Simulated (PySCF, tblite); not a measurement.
# C₁₂H₃₆Ge₉Si₉: electronic excitations, NMR shifts, part 2 of 3

tblite 0.8.0 and PySCF 2.14.0. Atoms count from 0. The steps go on from the part before.

## (3) Electronic excitations: TDDFT PBE/def2-SVP

Job settings and geometry (Å):

```
{"job": {"kind": "uv", "basis": "def2-SVP", "grid": 1, "kgrid": 0, "vcut": null, "nstates": 6, "ntriplets": 2, "tda": false, "delta": ["ip_vertical"], "pop": true, "xc": "PBE"}, "charge": 0, "multiplicity": 1}
Ge    -0.067434     0.347105    -3.055115
Si    -1.650591     1.436684    -1.659098
Ge    -3.825722     0.872325    -2.388500
Si    -3.685481    -1.416180    -1.461667
Ge    -1.815284    -2.574650    -0.352846
Si     0.106808    -1.427651    -1.318056
Ge     4.207080     0.868400    -2.446638
Si     1.914048     1.543195    -2.411267
Ge     1.957121    -1.707732     0.274193
Si     3.765686    -1.274775    -1.322970
Ge     6.693979     0.868262     1.111372
Si     4.931230     1.718849    -0.339300
Ge     5.682963    -2.693521    -1.729696
Si     6.957070    -1.064040    -0.400234
Si    -5.053191     1.774053    -0.543408
Ge    -6.710823     0.994521     1.058234
Si    -7.021054    -0.990717    -0.367669
Ge    -5.780248    -2.614941    -1.717191
C     -1.239036     2.780264    -0.345731
H     -0.279169     2.604281     0.133343
H     -1.991126     2.832589     0.437164
H     -1.193296     3.755310    -0.823858
C     -1.725903    -1.077310     1.044930
H     -0.799329    -1.165472     1.610908
H     -2.530088    -1.174162     1.769689
H     -1.770957    -0.057790     0.645047
C      1.664975     3.446051    -2.476681
H      0.767801     3.717197    -3.027872
H      2.510396     3.921576    -2.966475
H      1.582875     3.866219    -1.479298
C      1.785831     0.269665     0.794902
H      1.723146     0.971476    -0.043364
H      2.634464     0.574587     1.405590
H      0.900358     0.420641     1.410593
C      5.345933    -0.309938     2.119793
H      4.775969     0.284239     2.832209
H      5.880640    -1.059155     2.702337
H      4.631193    -0.844635     1.488941
C      4.195424     3.383076     0.277427
H      4.777315     3.798304     1.096991
H      3.176158     3.256145     0.631005
H      4.182226     4.115804    -0.524292
C      5.345139    -3.803697    -0.037314
H      4.874194    -3.255309     0.777602
H      6.266634    -4.237238     0.346574
H      4.687053    -4.635027    -0.283867
C      8.610998    -1.904649     0.092782
H      8.643246    -2.948040    -0.209211
H      8.766911    -1.860660     1.167776
H      9.444607    -1.395463    -0.383582
C     -4.833466     3.681990    -0.498218
H     -4.652983     4.042991     0.510961
H     -5.753538     4.142330    -0.848076
H     -4.026800     4.036113    -1.133990
C     -5.267014    -0.137231     1.983370
H     -4.646074    -0.726573     1.305264
H     -5.735739    -0.833451     2.678174
H     -4.599965     0.487590     2.575828
C     -8.601137    -1.869439     0.279312
H     -8.648441    -1.834464     1.365339
H     -8.641876    -2.912516    -0.024171
H     -9.489617    -1.376288    -0.106803
C     -5.396974    -3.723124    -0.033777
H     -4.620069    -4.450706    -0.264255
H     -6.271457    -4.283686     0.289928
H     -5.049319    -3.141153     0.817737
```

Level: TDDFT PBE/def2-SVP, vertical, gas phase, core orbitals frozen in the response.

What it wrote:

```text
start: PBE on a coarse grid of 251924 points
cycle   1  E = -21768.3697923773  dE = -3.907e+00  |g| = 1.841e+00  |ddm| = 9.010e+00
cycle   2  E = -21763.9958998377  dE =  4.374e+00  |g| = 3.783e+00  |ddm| = 6.316e+00
cycle   3  E = -21765.9897648089  dE = -1.994e+00  |g| = 2.559e+00  |ddm| = 7.799e+00
cycle   4  E = -21768.9265493002  dE = -2.937e+00  |g| = 6.108e-01  |ddm| = 4.883e+00
cycle   5  E = -21768.8516093233  dE =  7.494e-02  |g| = 7.018e-01  |ddm| = 2.423e+00
cycle   6  E = -21769.0517210842  dE = -2.001e-01  |g| = 2.442e-01  |ddm| = 1.589e+00
cycle   7  E = -21769.0676773280  dE = -1.596e-02  |g| = 1.361e-01  |ddm| = 7.428e-01
cycle   8  E = -21769.0721759031  dE = -4.499e-03  |g| = 9.571e-02  |ddm| = 4.751e-01
cycle   9  E = -21769.0760297764  dE = -3.854e-03  |g| = 3.031e-02  |ddm| = 2.433e-01
cycle  10  E = -21769.0763759105  dE = -3.461e-04  |g| = 1.345e-02  |ddm| = 8.295e-02
cycle  11  E = -21769.0764353118  dE = -5.940e-05  |g| = 6.488e-03  |ddm| = 3.681e-02
final grid: 251924 points
cycle  12  E = -21769.0760673981  dE =  3.679e-04  |g| = 2.897e-02  |ddm| = 7.163e-02
cycle  13  E = -21769.0677351129  dE =  8.332e-03  |g| = 1.356e-01  |ddm| = 3.374e-01
cycle  14  E = -21769.0764133829  dE = -8.678e-03  |g| = 9.671e-03  |ddm| = 2.841e-01
cycle  15  E = -21769.0764471621  dE = -3.378e-05  |g| = 2.356e-03  |ddm| = 2.406e-02
cycle  16  E = -21769.0764520267  dE = -4.865e-06  |g| = 1.232e-03  |ddm| = 7.238e-03
cycle  17  E = -21769.0764462728  dE =  5.754e-06  |g| = 7.574e-04  |ddm| = 3.857e-03
cycle  18  E = -21769.0764470467  dE = -7.739e-07  |g| = 2.423e-04  |ddm| = 1.933e-03
cycle  19  E = -21769.0764549771  dE = -7.930e-06  |g| = 1.017e-04  |ddm| = 6.369e-04
cycle  20  E = -21769.0764527740  dE =  2.203e-06  |g| = 3.214e-05  |ddm| = 2.484e-04
converged SCF energy = -21769.0764527740
Vertical ionisation energy (delta-SCF) = 5.7848 eV   <S^2> = 0.759

Static polarisability (au): isotropic 1040.470, principal 592.434 759.751 1769.227

Singlet excitations
state   eV       nm        f      main configurations
  1   0.6623   1872.0   0.00048   H->L 0.98
  2   0.8384   1478.8   0.00680   H-1->L 0.83, H->L+1 0.09
  3   0.8724   1421.2   0.00059   H-2->L 0.91
  4   0.9511   1303.6   0.01269   H->L+1 0.55, H->L+2 0.37
  5   1.0091   1228.7   0.01172   H->L+2 0.39, H-3->L 0.38, H->L+1 0.14
  6   1.0301   1203.6   0.00492   H-3->L 0.43, H-4->L 0.26, H->L+2 0.16

Triplet excitations (Tamm-Dancoff, eV): 0.5366 0.6544
```

Wall time 97 s (4 threads of Arm Neoverse V2, shared host); peak memory 3 GiB.

The orbitals next to the gap, with their largest atomic shares:

| orbital | eV | atoms |
| --- | --- | --- |
| HOMO−4 | -4.93 | Ge15 23 %, Ge10 8 %, Si3 6 % |
| HOMO−3 | -4.89 | Ge17 19 %, Ge15 16 %, Ge10 14 % |
| HOMO−2 | -4.71 | Ge8 31 %, Si9 12 %, Ge4 9 % |
| HOMO−1 | -4.63 | Ge4 29 %, Ge8 12 %, Si3 9 % |
| HOMO | -4.50 | Ge12 19 %, Ge4 17 %, Ge10 10 % |
| LUMO | -3.90 | Si7 19 %, Si1 18 %, Si5 17 % |
| LUMO+1 | -3.61 | Si11 17 %, Si14 15 %, Si9 13 % |
| LUMO+2 | -3.53 | Si16 21 %, Si14 20 %, Si5 14 % |
| LUMO+3 | -3.34 | Si16 47 %, Si14 13 %, Ge17 7 % |

With each of the 6 states as a Gaussian band of 0.4 eV half-width at 1/e, the curve within the window shown has maxima at 1295 nm (ε 1,500) L/(mol cm). Beyond the last state computed it falls off for lack of states. The curve at chosen wavelengths:

| nm | ε (L/mol/cm) |
| --- | --- |
| 932 | 641 |
| 955 | 734 |
| 977 | 822 |
| 1000 | 910 |
| 1023 | 995 |
| 1045 | 1070 |
| 1068 | 1143 |
| 1091 | 1208 |
| 1113 | 1263 |
| 1136 | 1312 |
| 1159 | 1354 |
| 1181 | 1387 |
| 1204 | 1415 |
| 1227 | 1435 |
| 1250 | 1449 |
| 1272 | 1457 |
| 1295 | 1459 |
| 1318 | 1457 |
| 1340 | 1450 |
| 1363 | 1440 |
| 1386 | 1426 |
| 1408 | 1410 |
| 1431 | 1390 |
| 1454 | 1369 |
| 1476 | 1346 |
| 1499 | 1321 |

Leading natural transition orbitals of singlet state 4: the hole lies on Ge12 18 %; Ge4 14 %; Si5 10 %; the particle on Si14 29 %; Si16 11 %; Si11 7 %.

Leading natural transition orbitals of singlet state 1: the hole lies on Ge12 19 %; Ge4, Ge10 about 11 % each; Si5 9 %; the particle on Si1, Si5, Si7 about 16 % each.

Ground-state properties from the same run:

| property | computed |
| --- | --- |
| dipole moment (D) | 5.27 |
| polarisability (Å³) | 154.18 |
| HOMO–LUMO gap (eV) | 0.60 |
| −ε(HOMO) (eV) | 4.50 |

The fields below are evaluated on a grid from the run's orbitals.

Frontier orbitals at PBE/def2-SVP, with the share of their density that lies nearest to each atom:

| orbital | energy (eV) | lies on |
| --- | --- | --- |
| HOMO | -4.50 | Ge4, Ge12 about 16 % each; Si5 10 %; Ge10 9 % |
| LUMO | -3.90 | Si1, Si5, Si7 about 15 % each |

ELF in a plane through or near 14 of the atoms.

Ten even steps from ' ' (0.00) to '@' (1.00):
```
                                                        
                                                        
            ..  ::::                      ::            
            @@++####          ::::  ##****@@            
      ::==  @@##**--  ..    --@@@@  ++####@@  ==--      
      %%@@..::++##..  **++  ==++++==  **++::..@@@@      
      ##@@--  ----  ==++**::------==  --==  --@@##      
    ++%%::%%====::==##--::**==::::==--..--==##--%%##    
    @@@@**::****==++%%::--**==--::++++::**==--##@@@@    
    ++##..::::==..==++::::==--    --==..==::::::**++    
          ++**::----....::  ......::----::****..        
          ....**::##....::  ::==++--##::**::..          
            ..==--++::::..  ::**==::**++::::            
              --==--  ..    ==%%==  --==--              
                ....  ::**  --%%..  ****++              
                --##  ##@@..++@@..++@@**@@**            
                --++  --%%    **  ++@@::@@==            
                                    ..  ..              
                                                        
                                                        
```
The map spans 24.2 Å across and 14.2 Å up, centred on the molecule. Atoms in the plane (x, y in Å): Ge4 (1.8, 2.5), Si13 (-7.0, 1.0), Si14 (5.1, -1.8), Si16 (7.0, 0.9), H29 (-1.6, -4.1), C42 (-5.4, 3.7), H44 (-6.3, 4.2), H47 (-8.6, 2.9), H49 (-9.4, 1.3), H53 (4.0, -4.2), H60 (8.6, 2.9), H61 (9.5, 1.3), C62 (5.4, 3.7), H64 (6.3, 4.3).

log10 of the density (e/Å³) in the same plane.

Ten even steps from '0' (-4.0) to '9' (2.1):
```
0000000000000000000000000000
0000000110000000000110000000
0000012332100001112332100000
0000124554211122224554210000
0013335664222234434665333100
0024544664344345544664454200
0135654554455457754554565310
0146765545576556654455666410
0146669545565555555458666410
0134457545555544444457544310
0012345455444444444545432100
0001234555444445545654431000
0000234575444456545854320000
0000123455444356545653210000
0000012344345356445653100000
0000001244356445446663100000
0000000133344333235443000000
0000000012122111122221000000
0000000000000000000000000000
0000000000000000000000000000
```
The map spans 24.2 Å across and 14.2 Å up, centred on the molecule. Atoms in the plane (x, y in Å): Ge4 (1.8, 2.5), Si13 (-7.0, 1.0), Si14 (5.1, -1.8), Si16 (7.0, 0.9), H29 (-1.6, -4.1), C42 (-5.4, 3.7), H44 (-6.3, 4.2), H47 (-8.6, 2.9), H49 (-9.4, 1.3), H53 (4.0, -4.2), H60 (8.6, 2.9), H61 (9.5, 1.3), C62 (5.4, 3.7), H64 (6.3, 4.3).

On the surface of density 0.002 e/bohr³ the electrostatic potential runs from -0.81 V near Ge4 to 1.26 V near Si16.

[end of part 2 of 3]
